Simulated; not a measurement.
# Ta2Al3: from a guess to a relaxed structure

Aim: relax a trial structure of Ta2Al3 and see where it ends.

Computed with an electronic-structure code (DFT PBE, scalar-relativistic, plane waves, PAW, unless a step's input says otherwise).

## (1) The system as given

Symmetry: Pn-3m, No. 224, cubic system. Conventional cell: a = 5.185 Å, b = 5.185 Å, c = 5.185 Å, α = 90.00°, β = 90.00°, γ = 90.00°. Ta (site symmetry -3m) has 6 Al at 2.25 Å as nearest neighbours. Around Al (site symmetry -42m) lie 4 Ta at 2.25 Å.

Coordinates:

```
Ta Al
1.0
     5.18521    0.00000    0.00000
     0.00000    5.18521    0.00000
     0.00000    0.00000    5.18521
Ta Al
4 6
Direct
  0.25000 0.25000 0.25000
  0.25000 0.75000 0.75000
  0.75000 0.75000 0.25000
  0.75000 0.25000 0.75000
  0.50000 0.00000 0.00000
  0.50000 0.00000 0.50000
  0.00000 0.50000 0.00000
  0.50000 0.50000 0.00000
  0.00000 0.50000 0.50000
  0.00000 0.00000 0.50000
```

Recipe of the guess: species swapped into a database cell of Ag2O3 (Pn-3m, No. 224), with Ta on the Ag sites and Al on the O sites. Its size is a rough estimate.

## (2) Probe: one point on a coarse mesh

Contents of input.yaml:

```yaml
crystal:
  lattice:
    - [5.1852104, 0.0, 0.0]
    - [0.0, 5.1852104, 0.0]
    - [0.0, 0.0, 5.1852104]
  atoms:
    - { symbol: Ta, position: [0.25, 0.25, 0.25] }
    - { symbol: Ta, position: [0.25, 0.75, 0.75] }
    - { symbol: Ta, position: [0.75, 0.75, 0.25] }
    - { symbol: Ta, position: [0.75, 0.25, 0.75] }
    - { symbol: Al, position: [0.5, 0.0, 0.0] }
    - { symbol: Al, position: [0.5, 0.0, 0.5] }
    - { symbol: Al, position: [0.0, 0.5, 0.0] }
    - { symbol: Al, position: [0.5, 0.5, 0.0] }
    - { symbol: Al, position: [0.0, 0.5, 0.5] }
    - { symbol: Al, position: [0.0, 0.0, 0.5] }
basis:
  ecutwfc: 420
kpoints:
  mp_grid: { grid: [4, 4, 4] }
hamiltonian:
  xc: pbe
scf:
  occupations: { method: gaussian, width: 0.1 }
  lower_state_search: "off"
output:
  forces: true
  stress: true
  eigenvalues: true
```

On the command line:

```console
> dft run input.yaml --threads 1 --pin off --max-ram 2560MiB --backend cpu --events-out ev --progress --plain --runs-dir out
```

Standard output, cut to the lines that bear on the results:

```text
Warning: RAYON_NUM_THREADS=1 ignored (pool sized by the plan → 1); use --threads N
[...]
Pseudopotentials: kind: paw
Pseudopotential: Ta, paw, valence charge 13, recommended cutoff 420 eV (normal), Ta.paw
Pseudopotential: Al, paw, valence charge 3, recommended cutoff 420 eV (normal), Al.paw
Functional definition: PBE
[...]
Crystal: 10 atoms, lattice volume = 139.412 Å³
Basis set: ecut = 420 eV, 2777 PW (Γ), exchange–correlation on 72×72×72 points (8 copies of the dense FFT grid, shifted against one another)
Bands: 45, of which v1, the nominal top of the filled ones, is band 35 counted from 1 (34 counted from 0)
Symmetry: 48 space group operations
Space group: Pn-3m (ITA 224), of the structure as read, at distance tolerance 5.2e-5 Å
k-points: 10 of 64
[...]
SCF iter   1: F=—  HF=-42923.684091 eV  |F-HF|=—  |Δ(HF+E_count)|=         —  Δρ=1.14e-2  dr2=2.29e-1  ethr=1.77e-3  ⟨swp⟩=5.7  Hψ=1851  notcnv=0
[...]
SCF iter   7: F=-42923.612140 eV  HF=-42923.612140 eV  |F-HF|=2.48e-9  |Δ(HF+E_count)|=   2.31e-8  Δρ=2.05e-6  dr2=7.14e-9  ethr=1.43e-10  ⟨swp⟩=10.8  Hψ=2000  notcnv=0
[...]
SCF converged after 7 iterations
Free energy (F): -42923.612140 eV
[...]
E sigma→0 (E₀):  -42923.594660 eV
Entropy (-TS):   -0.034960 eV (-3.496 meV/atom)
Fermi energy:    14.919931 eV
[...]
--- Forces (eV/Å), atoms counted from 1 ---
  atom   1  Ta    -0.00000000    -0.00000000    -0.00000000
  atom   2  Ta     0.00000000    -0.00000000    -0.00000000
  atom   3  Ta     0.00000000    -0.00000000     0.00000000
  atom   4  Ta     0.00000000    -0.00000000    -0.00000000
  atom   5  Al     0.00000000     0.00000000     0.00000000
  atom   6  Al     0.00000000    -0.00000000     0.00000000
  atom   7  Al     0.00000000    -0.00000000    -0.00000000
  atom   8  Al     0.00000000    -0.00000000     0.00000000
[...]
--- Stress (GPa, compression-positive) ---
       95.630982       0.000000       0.000000
        0.000000      95.630982       0.000000
        0.000000       0.000000      95.630982
  P = ⅓ Tr σ = 95.6310 GPa (956.310 kbar)
--- Band table (eV; the first three rows and the last of 10) ---
[...]
```

Run time: 4.3 s. Hardware: 1 thread of Arm Neoverse V1, shared host; peak memory 0.37 GiB.

Read-out: pressure 95.6 GPa, largest force 0.00 eV/Å, gap on this mesh none (metal). A cheap, loose relaxation comes first.

## (3) Coarse relaxation

input.yaml: that of step 2 with these lines changed.

```diff
@@ -29 +29,6 @@
   eigenvalues: true
+relax:
+  adjacent_minimum: "off"
+  f_tol: 0.04
+  max_steps: 70
+  cell: { stress_tol: 0.4 }
```

On the command line:

```console
> dft run input.yaml --threads 1 --pin off --max-ram 2560MiB --backend cpu --events-out ev --progress --plain --runs-dir out
```

Standard output:

```text
Warning: RAYON_NUM_THREADS=1 ignored (pool sized by the plan → 1); use --threads N
Engine: dft, aarch64-unknown-linux-gnu
Pseudopotentials: kind: paw
Pseudopotential: Ta, paw, valence charge 13, recommended cutoff 420 eV (normal), Ta.paw
Pseudopotential: Al, paw, valence charge 3, recommended cutoff 420 eV (normal), Al.paw
Functional definition: PBE
  parameter kappa = 0.804
  parameter beta = 0.06672455060314922
  exchange = pbe_x(kappa = kappa, mu = beta*pi^2/3)
  correlation = pbe_c(beta = beta)
Crystal: 10 atoms, lattice volume = 139.412 Å³
Basis set: ecut = 420 eV, 2777 PW (Γ), exchange–correlation on 72×72×72 points (8 copies of the dense FFT grid, shifted against one another)
Bands: 45, of which v1, the nominal top of the filled ones, is band 35 counted from 1 (34 counted from 0)
Symmetry: 48 space group operations
Space group: Pn-3m (ITA 224), of the structure as read, at distance tolerance 5.2e-5 Å
k-points: 10 of 64
Non-local potential: Ta, projectors of the file, l = 0: 3, l = 1: 2, l = 2: 2, l = 3: 1
Non-local potential: Al, projectors of the file, l = 0: 2, l = 1: 2, l = 2: 1
PAW form: soft (Blöchl's): semilocal exchange-correlation on the pseudo side does not see the compensation charge
PAW one-centre angular grid: Ta, 590 points (default); XC on 64 Gauss nodes
PAW one-centre angular grid: Al, 110 points (default); XC on 64 Gauss nodes
Initial density: superposition of atomic densities (neutral atoms: chi_scale 0, normalization atom), corrected by the library's trained network
Initial wavefunctions: pseudopotential atomic-orbital guess
Functional: x = pbe(κ = 0.804, μ = 0.2195149727645171), c = pbe(β = 0.06672455060314922)
SCF iter   1: F=—  HF=-42923.684091 eV  |F-HF|=—  |Δ(HF+E_count)|=         —  Δρ=1.14e-2  dr2=2.29e-1  ethr=1.77e-3  ⟨swp⟩=5.7  Hψ=1851  notcnv=0
preconditioner: auto → Kerker (q_TF=auto, 2.432 Å⁻¹)  [metal: Δε(μ)=0.081 eV  Ē_g=5.366 eV  σ=0.100 eV  W_gap=0.43  n_scr=32 (ndim 8)  ℏωp=19.4 eV  f_vac=0.000  D(μ)=7.18/eV (n_scr^D=80)]
SCF iter   2: F=—  HF=-42923.637967 eV  |F-HF|=—  |Δ(HF+E_count)|=   4.61e-2  Δρ=6.55e-3  dr2=7.88e-2  ethr=3.27e-4  ⟨swp⟩=1.2  Hψ=533  notcnv=0
SCF iter   3: F=—  HF=-42923.613528 eV  |F-HF|=—  |Δ(HF+E_count)|=   2.44e-2  Δρ=9.20e-4  dr2=1.89e-3  ethr=1.13e-4  ⟨swp⟩=2.1  Hψ=605  notcnv=0
SCF iter   4: F=—  HF=-42923.613043 eV  |F-HF|=—  |Δ(HF+E_count)|=   4.86e-4  Δρ=2.07e-4  dr2=5.85e-5  ethr=2.71e-6  ⟨swp⟩=2.1  Hψ=608  notcnv=0
SCF iter   5: F=—  HF=-42923.612142 eV  |F-HF|=—  |Δ(HF+E_count)|=   9.00e-4  Δρ=6.98e-5  dr2=1.03e-5  ethr=8.36e-8  ⟨swp⟩=2.0  Hψ=638  notcnv=0  defer=4
SCF iter   6: F=—  HF=-42923.612140 eV  |F-HF|=—  |Δ(HF+E_count)|=   1.95e-6  Δρ=1.30e-5  dr2=2.40e-7  ethr=1.47e-8  ⟨swp⟩=2.0  Hψ=517  notcnv=0  defer=4
SCF iter   7: F=-42923.612140 eV  HF=-42923.612140 eV  |F-HF|=2.45e-9  |Δ(HF+E_count)|=   2.30e-8  Δρ=2.05e-6  dr2=7.13e-9  ethr=1.43e-10  ⟨swp⟩=10.8  Hψ=2001  notcnv=0
SCF 1 converged in 7 iterations: F = -42923.612140 eV  dr2 = 7.13e-9
relax step   1: F+E_penalty+E_count = -42923.61214036 eV  Δ(F+E_penalty+E_count) = +0.000e0 eV  max|allowed force component| = 1.220e-17 eV/Å  Δτ_max = 0.0000 Å  P = +95.631 GPa  Ω = 139.412 Å³  (7 SCF iters, dr2 threshold 1.00e-7 eV, accepted)
Crystal: 10 atoms, lattice volume = 160.811 Å³
Basis set: ecut = 420 eV, 3119 PW (Γ), exchange–correlation on 72×72×72 points (8 copies of the dense FFT grid, shifted against one another)
Initial density: handed on by an earlier stage of this run
Initial wavefunctions: those handed on with the density
iter 1 solved again at ethr=5.14e-4 eV; its pass at ethr=3.10e-3 eV (dr2=3.59e-1 eV) is discarded
SCF iter   1: F=—  HF=-42933.414412 eV  |F-HF|=—  |Δ(HF+E_count)|=         —  Δρ=1.14e-2  dr2=3.57e-1  ethr=5.14e-4  ⟨swp⟩=1.0  Hψ=2472  notcnv=0
preconditioner: auto → Resta (q_TF=auto, 2.375 Å⁻¹)  ε∞=14.9  [insulator: Δε(μ)=0.165 eV  Ē_g=4.836 eV  σ=0.100 eV  W_gap=0.55  n_scr=32 (ndim 8)  ℏωp=18.1 eV  f_vac=0.000  D(μ)=6.95/eV (n_scr^D=56)  ε∞_Penn≈14.9]
SCF iter   2: F=—  HF=-42933.330421 eV  |F-HF|=—  |Δ(HF+E_count)|=   8.40e-2  Δρ=6.74e-3  dr2=1.24e-1  ethr=5.09e-4  ⟨swp⟩=1.0  Hψ=450  notcnv=0
SCF iter   3: F=—  HF=-42933.286860 eV  |F-HF|=—  |Δ(HF+E_count)|=   4.36e-2  Δρ=1.19e-3  dr2=2.98e-3  ethr=1.77e-4  ⟨swp⟩=2.0  Hψ=603  notcnv=0
SCF iter   4: F=—  HF=-42933.287037 eV  |F-HF|=—  |Δ(HF+E_count)|=   1.77e-4  Δρ=2.77e-4  dr2=1.43e-4  ethr=4.26e-6  ⟨swp⟩=2.0  Hψ=641  notcnv=0
SCF iter   5: F=—  HF=-42933.286052 eV  |F-HF|=—  |Δ(HF+E_count)|=   9.85e-4  Δρ=5.91e-5  dr2=9.19e-6  ethr=2.04e-7  ⟨swp⟩=2.0  Hψ=637  notcnv=0
SCF iter   6: F=-42933.286053 eV  HF=-42933.286053 eV  |F-HF|=9.80e-8  |Δ(HF+E_count)|=   7.93e-7  Δρ=1.30e-5  dr2=4.08e-7  ethr=1.43e-9  ⟨swp⟩=8.1  Hψ=1972  notcnv=0
SCF 2 converged in 6 iterations: F = -42933.286053 eV  dr2 = 4.08e-7
relax step   2: F+E_penalty+E_count = -42933.28605286 eV  Δ(F+E_penalty+E_count) = -9.674e0 eV  max|allowed force component| = 1.376e-17 eV/Å  Δτ_max = 0.0000 Å  P = +53.191 GPa  Ω = 160.811 Å³  energy of the carried Pulay correction = -1.038e-2 eV  (6 SCF iters, dr2 threshold 1.00e-6 eV, accepted)
Crystal: 10 atoms, lattice volume = 184.295 Å³
Basis set: ecut = 420 eV, 3695 PW (Γ), exchange–correlation on 72×72×72 points (8 copies of the dense FFT grid, shifted against one another)
iter 1 solved again at ethr=3.66e-4 eV; its pass at ethr=3.10e-3 eV (dr2=2.56e-1 eV) is discarded
SCF iter   1: F=—  HF=-42938.991678 eV  |F-HF|=—  |Δ(HF+E_count)|=         —  Δρ=8.54e-3  dr2=2.50e-1  ethr=3.66e-4  ⟨swp⟩=1.0  Hψ=2398  notcnv=0
preconditioner: auto → Kerker (q_TF=auto, 2.322 Å⁻¹)  [metal: Δε(μ)=0.021 eV  Ē_g=4.353 eV  σ=0.100 eV  W_gap=0.12  n_scr=32 (ndim 8)  ℏωp=16.9 eV  f_vac=0.000  D(μ)=7.08/eV (n_scr^D=56)]
SCF iter   2: F=—  HF=-42938.938714 eV  |F-HF|=—  |Δ(HF+E_count)|=   5.30e-2  Δρ=5.19e-3  dr2=9.44e-2  ethr=3.57e-4  ⟨swp⟩=1.0  Hψ=450  notcnv=0
SCF iter   3: F=—  HF=-42938.909376 eV  |F-HF|=—  |Δ(HF+E_count)|=   2.93e-2  Δρ=1.07e-3  dr2=3.52e-3  ethr=1.35e-4  ⟨swp⟩=2.0  Hψ=591  notcnv=0
SCF iter   4: F=—  HF=-42938.909574 eV  |F-HF|=—  |Δ(HF+E_count)|=   1.99e-4  Δρ=2.53e-4  dr2=1.62e-4  ethr=5.03e-6  ⟨swp⟩=2.0  Hψ=605  notcnv=0
SCF iter   5: F=—  HF=-42938.909440 eV  |F-HF|=—  |Δ(HF+E_count)|=   1.34e-4  Δρ=5.98e-5  dr2=1.01e-5  ethr=2.32e-7  ⟨swp⟩=2.0  Hψ=638  notcnv=0
SCF iter   6: F=-42938.909441 eV  HF=-42938.909441 eV  |F-HF|=3.65e-8  |Δ(HF+E_count)|=   9.68e-7  Δρ=6.88e-6  dr2=1.03e-7  ethr=1.43e-9  ⟨swp⟩=7.9  Hψ=2012  notcnv=0
SCF 3 converged in 6 iterations: F = -42938.909441 eV  dr2 = 1.03e-7
relax step   3: F+E_penalty+E_count = -42938.90944124 eV  Δ(F+E_penalty+E_count) = -5.623e0 eV  max|allowed force component| = 9.310e-18 eV/Å  Δτ_max = 0.0000 Å  P = +26.036 GPa  Ω = 184.295 Å³  energy of the carried Pulay correction = -2.020e-2 eV  (6 SCF iters, dr2 threshold 1.00e-6 eV, accepted)
[... 11 lines left out ...]
relax step   4: F+E_penalty+E_count = -42941.54674275 eV  Δ(F+E_penalty+E_count) = -2.637e0 eV  max|allowed force component| = 1.324e-17 eV/Å  Δτ_max = 0.0000 Å  P = +8.588 GPa  Ω = 209.960 Å³  energy of the carried Pulay correction = -2.945e-2 eV  (6 SCF iters, dr2 threshold 1.00e-6 eV, accepted)
[... 11 lines left out ...]
relax step   5: F+E_penalty+E_count = -42942.04966683 eV  Δ(F+E_penalty+E_count) = -5.029e-1 eV  max|allowed force component| = 8.095e-18 eV/Å  Δτ_max = 0.0000 Å  P = -0.323 GPa  Ω = 231.335 Å³  energy of the carried Pulay correction = -3.622e-2 eV  (6 SCF iters, dr2 threshold 1.00e-6 eV, accepted)
[... 12 lines left out ...]
relax step   6: F+E_penalty+E_count = -42942.30098765 eV  Δ(F+E_penalty+E_count) = -2.513e-1 eV  max|allowed force component| = 8.153e-18 eV/Å  Δτ_max = 0.0000 Å  P = +0.456 GPa  Ω = 231.335 Å³  stress off target by 4.56e-1 GPa  SCF on the basis re-selected at this cell (its energy is not comparable with the rows above)  (6 SCF iters)
[... 13 lines left out ...]
relax step   7: F+E_penalty+E_count = -42942.30267693 eV  Δ(F+E_penalty+E_count) = -1.689e-3 eV  max|allowed force component| = 8.182e-18 eV/Å  Δτ_max = 0.0000 Å  P = +0.022 GPa  Ω = 232.697 Å³  energy of the carried Pulay correction = -3.326e-4 eV  (6 SCF iters, dr2 threshold 5.20e-7 eV, accepted)
iter 1 solved again at ethr=1.96e-7 eV; its pass at ethr=3.10e-3 eV (dr2=1.37e-4 eV) is discarded
SCF iter   1: F=—  HF=-42942.303158 eV  |F-HF|=—  |Δ(HF+E_count)|=         —  Δρ=8.73e-6  dr2=2.18e-8  ethr=1.96e-7  ⟨swp⟩=3.5  Hψ=3068  notcnv=0
eigensolver tolerance schedule: the retry pair's looser diagonalisation over-reported the residual by 6282.40 of it (diagonalisation noise at 0.66 of the residual, at the tolerance the schedule requests for it); recorded, not acted on — ethr = c·dr2/N_el stays at c = 1.0e-1
preconditioner: auto → Kerker (q_TF=auto, 2.233 Å⁻¹)  [metal: Δε(μ)=0.020 eV  Ē_g=3.611 eV  σ=0.100 eV  W_gap=0.11  n_scr=32 (ndim 8)  ℏωp=15.0 eV  f_vac=0.000  D(μ)=9.06/eV (n_scr^D=80)]
SCF iter   2: F=—  HF=-42942.303085 eV  |F-HF|=—  |Δ(HF+E_count)|=   7.28e-5  Δρ=4.55e-6  dr2=5.25e-9  ethr=3.12e-11  ⟨swp⟩=3.0  Hψ=945  notcnv=0
iter 3 did not close the SCF: its close was put off for the readings that it lacked (scf_convergence_deferred on its scf_iter line)
SCF iter   3: F=-42942.303086 eV  HF=-42942.303086 eV  |F-HF|=7.28e-10  |Δ(HF+E_count)|=   7.18e-8  Δρ=5.00e-7  dr2=1.08e-10  ethr=7.50e-12  ⟨swp⟩=3.0  Hψ=821  notcnv=0
iter 4 did not close the SCF: its close was put off for the readings that it lacked (scf_convergence_deferred on its scf_iter line)
SCF iter   4: F=-42942.303086 eV  HF=-42942.303086 eV  |F-HF|=7.28e-12  |Δ(HF+E_count)|=  7.42e-10  Δρ=9.56e-8  dr2=1.65e-11  ethr=1.00e-12  ⟨swp⟩=1.0  Hψ=450  notcnv=0
iter 5 did not close the SCF: its close was put off for the readings that it lacked (scf_convergence_deferred on its scf_iter line)
SCF iter   5: F=-42942.303086 eV  HF=-42942.303086 eV  |F-HF|=7.28e-12  |Δ(HF+E_count)|=  1.46e-11  Δρ=1.81e-8  dr2=1.40e-12  ethr=1.00e-12  ⟨swp⟩=1.0  Hψ=450  notcnv=0
iter 6 did not close the SCF: its close was put off for the readings that it lacked (scf_convergence_deferred on its scf_iter line)
SCF iter   6: F=-42942.303086 eV  HF=-42942.303086 eV  |F-HF|=2.18e-11  |Δ(HF+E_count)|=  1.46e-11  Δρ=4.27e-9  dr2=7.63e-14  ethr=1.00e-12  ⟨swp⟩=1.0  Hψ=450  notcnv=0
SCF iter   7: F=-42942.303086 eV  HF=-42942.303086 eV  |F-HF|=0.00e0  |Δ(HF+E_count)|=  7.28e-12  Δρ=1.47e-9  dr2=5.23e-15  ethr=1.00e-12  ⟨swp⟩=1.2  Hψ=969  notcnv=0
SCF 8 converged in 7 iterations: F = -42942.303086 eV  dr2 = 5.23e-15
relax step   8: F+E_penalty+E_count = -42942.30308555 eV  Δ(F+E_penalty+E_count) = -4.086e-4 eV  max|allowed force component| = 7.980e-18 eV/Å  Δτ_max = 0.0000 Å  P = +0.022 GPa  Ω = 232.697 Å³  stress off target by 2.22e-2 GPa  SCF on the basis re-selected at this cell (its energy is not comparable with the rows above)  (7 SCF iters)
basis re-selected at this cell: Δ(F+E_penalty+E_count) = -4.086e-4 eV, ΔP = +0.000 GPa vs the last step (what re-selecting the basis moved, of the pressure what is left beyond the Pulay correction that the steps carried, after the strain that the cell walked since its last selection, with what the two solves' SCF thresholds leave and, on support functions, any second-order correction that the steps lacked; it is no measure of the basis error at this ecutwfc). This SCF's stress stands 2.22e-2 GPa from its target on what of the cell is left free (relax.cell.stress_tol is 4.00e-1 GPa) and its largest allowed force component is 7.98e-18 eV/Å (relax.f_tol is 4.00e-2 eV/Å): within both
SCF converged after 7 iterations
Free energy (F): -42942.303086 eV
Harris-Foulkes:  -42942.303086 eV  (|F-HF|=0.00e0)
Internal energy: -42942.257782 eV  (E = F + TS)
E sigma→0 (E₀):  -42942.280434 eV
Entropy (-TS):   -0.045303 eV (-4.530 meV/atom)
Fermi energy:    7.801536 eV
--- Per-component energies (eV) ---
  E_band       = -926.100201
  E_kinetic    = 1583.751864
  E_local      = -4368.621649  (includes V_loc(G=0)·N_el)
  E_nonlocal   = 127.446285
  E_hartree    = 1587.655666
  E_xc         = -1098.261997
  E_vxc        = -970.944169  (∫ρ·V_xc dr)
  E_paw        = -36391.127141  (= ΣΔE_a)
  E_vpaw       = -473.044416  (= ΣTr[D̂ρ^β])
  E_aug_tail   = 0.000555  (compensation charges beyond the density's cutoff)
  E_ewald      = -4383.101365
  E_smearing   = -0.045303  (= −TS)
  E_closure    = -0.000000  (closes the sum)
  Σ components = -42942.303086   (vs F -42942.303086, Δ=0.00e0)
--- Forces (eV/Å), atoms counted from 1 ---
  atom   1  Ta    -0.00000000     0.00000000    -0.00000000
  atom   2  Ta     0.00000000    -0.00000000     0.00000000
  atom   3  Ta     0.00000000    -0.00000000    -0.00000000
  atom   4  Ta     0.00000000    -0.00000000     0.00000000
  atom   5  Al     0.00000000     0.00000000     0.00000000
  atom   6  Al     0.00000000     0.00000000    -0.00000000
  atom   7  Al    -0.00000000    -0.00000000     0.00000000
  atom   8  Al    -0.00000000     0.00000000    -0.00000000
  atom   9  Al    -0.00000000    -0.00000000    -0.00000000
  atom  10  Al     0.00000000    -0.00000000     0.00000000
  max |Σ_I F_I| component: 1.16e-18 eV/Å
--- Stress (GPa, compression-positive) ---
        0.022163       0.000000      -0.000000
        0.000000       0.022163      -0.000000
       -0.000000      -0.000000       0.022163
  P = ⅓ Tr σ = 0.0222 GPa (0.222 kbar)
--- Band table (eV; the first three rows and the last of 10) ---
  k-point 0: bands = ["-60.1974", "-60.1971", "-60.1971", "-60.1971", "-26.7878", "-26.7781", "-26.7781", "-26.7781", "-26.6986", "-26.6986", "-26.6870", "-26.6870", "-26.6870", "-26.6816", "-26.6816", "-26.6816", "-0.3649", "3.0056", "3.0056", "3.6989", "3.6989", "3.7425", "3.7425", "3.7425", "5.9657", "6.2201", "6.2201", "6.2201", "6.8000", "7.0733", "7.0733", "7.0733", "7.7027", "7.7027", "7.7027", "8.0567", "8.0567", "8.0567", "8.2091", "8.2091", "9.1141", "9.1141", "9.1141", "9.1731", "9.1731"]
  k-point 1: bands = ["-60.1974", "-60.1972", "-60.1971", "-60.1971", "-26.7864", "-26.7795", "-26.7781", "-26.7781", "-26.6969", "-26.6961", "-26.6887", "-26.6864", "-26.6864", "-26.6841", "-26.6822", "-26.6822", "-0.0978", "1.8804", "3.0792", "3.5578", "3.8268", "3.9949", "3.9949", "4.3543", "5.9451", "5.9888", "5.9888", "6.3296", "6.3296", "6.6584", "6.7607", "7.3034", "7.5137", "7.5137", "7.8190", "7.9921", "8.1752", "8.3314", "8.6164", "8.6164", "8.8337", "8.8337", "9.0048", "9.1535", "9.5070"]
  k-point 2: bands = ["-60.1973", "-60.1973", "-60.1971", "-60.1971", "-26.7830", "-26.7830", "-26.7781", "-26.7781", "-26.6928", "-26.6928", "-26.6902", "-26.6902", "-26.6857", "-26.6857", "-26.6830", "-26.6830", "0.6803", "0.6803", "3.2873", "3.2873", "4.1561", "4.1561", "4.5263", "4.5263", "5.0712", "5.0712", "6.4879", "6.4879", "6.5322", "6.5322", "7.0970", "7.0970", "7.1335", "7.1335", "7.7291", "7.7291", "8.6047", "8.6047", "8.6472", "8.6472", "8.9255", "8.9255", "9.0700", "9.0700", "10.3403"]
  k-point 9: bands = ["-60.1972", "-60.1972", "-60.1972", "-60.1972", "-26.7879", "-26.7783", "-26.7783", "-26.7783", "-26.6966", "-26.6966", "-26.6966", "-26.6828", "-26.6828", "-26.6828", "-26.6823", "-26.6823", "1.5257", "1.5257", "1.5257", "3.0388", "3.0388", "3.0388", "4.3680", "5.8343", "5.8343", "5.8343", "5.8872", "6.4108", "6.4108", "6.9001", "6.9001", "6.9001", "8.1696", "8.1848", "8.1848", "8.1848", "8.4949", "8.4949", "8.6605", "8.6605", "8.6605", "9.4786", "9.4786", "9.4786", "9.5529"]
--- Relaxed structure (6 steps of the walk, 6 accepted, 2 SCFs on fresh bases) ---
  F+E_penalty+E_count = -42942.30308555 eV   max|allowed force component| = 7.980e-18 eV/Å   (the final SCF, on the basis selected at the relaxed cell)
  cell:  # Å, volume = 232.6966 Å³
    - [6.150777225201463, -9.790143883968447e-34, 4.365441207277734e-33]
    - [-3.033339662409896e-33, 6.150777225201463, 7.703719777548943e-34]
    - [7.960510436800575e-33, 7.703719777548943e-34, 6.150777225201463]
  atoms:
    - { symbol: Ta, position: [0.25, 0.25, 0.25] }
    - { symbol: Ta, position: [0.25, 0.75, 0.75] }
    - { symbol: Ta, position: [0.75, 0.75, 0.25] }
    - { symbol: Ta, position: [0.75, 0.25, 0.75] }
    - { symbol: Al, position: [0.5, 7.461896688119816e-35, -6.571129914774276e-34] }
    - { symbol: Al, position: [0.5, 2.6033273699043376e-34, 0.5] }
    - { symbol: Al, position: [-5.255223621194362e-34, 0.5, 5.1288376021075705e-34] }
    - { symbol: Al, position: [0.5, 0.5, 1.7647039919461902e-35] }
    - { symbol: Al, position: [-4.0171318204661225e-34, 0.5, 0.5] }
    - { symbol: Al, position: [-5.504747784270563e-35, 2.8509457300499862e-34, 0.5] }
```

Run time: 45 s. Hardware: 1 thread of Arm Neoverse V1, shared host; peak memory 0.47 GiB.

Relaxation path:

| step | energy from step 1 (eV/cell) | largest force component (eV/Å) | pressure (GPa) | volume (Å³) |
| --- | --- | --- | --- | --- |
| 1 | 0.0000 | 0.0000 | 95.63 | 139.41 |
| 2 | -9.6739 | 0.0000 | 53.19 | 160.81 |
| 3 | -15.2973 | 0.0000 | 26.04 | 184.29 |
| 4 | -17.9346 | 0.0000 | 8.59 | 209.96 |
| 5 | -18.4375 | 0.0000 | -0.32 | 231.34 |
| 6 | -18.6888 | 0.0000 | 0.46 | 231.34 |
| 7 | -18.6905 | 0.0000 | 0.02 | 232.70 |
| 8 | -18.6909 | 0.0000 | 0.02 | 232.70 |

Step 1 is the start. Steps 6, 8 each repeat the geometry before them on a plane-wave basis chosen anew, so the energy can jump there without any move.

|  | before | after | change |
| --- | --- | --- | --- |
| a (Å) | 5.185 | 6.151 | +18.6 % |
| b (Å) | 5.185 | 6.151 | +18.6 % |
| c (Å) | 5.185 | 6.151 | +18.6 % |
| volume (Å³/atom) | 13.94 | 23.27 | +66.9 % |
| shortest distance (Å) | 2.245 | 2.663 | +18.6 % |
| space group (0.01 Å) | Pn-3m | Pn-3m | same |

Forces and stress were held to the start's 48 operations: a distortion of lower symmetry was not tested.

[end of part 1 of 2]
